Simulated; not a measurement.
# Gd2O3: the cost of one run

Computed with an electronic-structure code (DFT PBE, scalar-relativistic, plane waves, PAW, unless a step's input says otherwise).

## (1) The system as given

The structure is cubic, space group Pm-3m (No. 221). The conventional cell has a = 4.477 Å, b = 4.477 Å, c = 4.477 Å, α = 90.00°, β = 90.00°, γ = 90.00°. Gd (site symmetry m-3m) is surrounded by 6 O at 2.24 Å. Gd (site symmetry m-3m) has 12 O at 3.17 Å in its first shell of neighbours. O (site symmetry 4/mmm) has 6 Gd at 2.24 to 3.17 Å in its first shell of neighbours.

Structure file:

```cif
data_structure
_symmetry_space_group_name_H-M 'Pm-3m'
_symmetry_Int_Tables_number 221
_cell_length_a 4.4773
_cell_length_b 4.4773
_cell_length_c 4.4773
_cell_angle_alpha 90.000
_cell_angle_beta 90.000
_cell_angle_gamma 90.000
_cell_volume 89.75
loop_
_atom_site_label
_atom_site_type_symbol
_atom_site_symmetry_multiplicity
_atom_site_Wyckoff_symbol
_atom_site_fract_x
_atom_site_fract_y
_atom_site_fract_z
_atom_site_occupancy
Gd1 Gd 1 a 0.00000 0.00000 0.00000 1
Gd2 Gd 1 b 0.50000 0.50000 0.50000 1
O1 O 3 d 0.50000 0.00000 0.00000 1
```

Recipe of the guess: random cell by space group and Wyckoff sites (Pm-3m, No. 221). The dimensions are guesses.

## (2) Probe: one point on a coarse mesh

input.yaml

```yaml
crystal:
  lattice:
    - [4.47726613, 0.0, 0.0]
    - [0.0, 4.47726613, 0.0]
    - [0.0, 0.0, 4.47726613]
  atoms:
    - { symbol: Gd, position: [0.0, 0.0, 0.0], spin: 7.0 }
    - { symbol: Gd, position: [0.5, 0.5, 0.5], spin: 7.0 }
    - { symbol: O, position: [0.5, 0.0, 0.0] }
    - { symbol: O, position: [0.0, 0.5, 0.0] }
    - { symbol: O, position: [0.0, 0.0, 0.5] }
basis:
  ecutwfc: 420
kpoints:
  mp_grid: { grid: [4, 4, 4] }
hamiltonian:
  xc: pbe
scf:
  occupations: { method: gaussian, width: 0.1 }
  lower_state_search: "off"
output:
  forces: true
  stress: true
  eigenvalues: true
  populations: true
magnetization:
  spin_polarized: true
```

Launch:

```sh
$ dft run input.yaml --threads 1 --pin off --max-ram 2560MiB --backend cpu --events-out ev --progress --plain --runs-dir out
```

What time and memory should one allow on 1 thread of AMD EPYC 9R45 (Zen 5), shared host?

About 3.9 s, with a peak of 0.41 GiB.
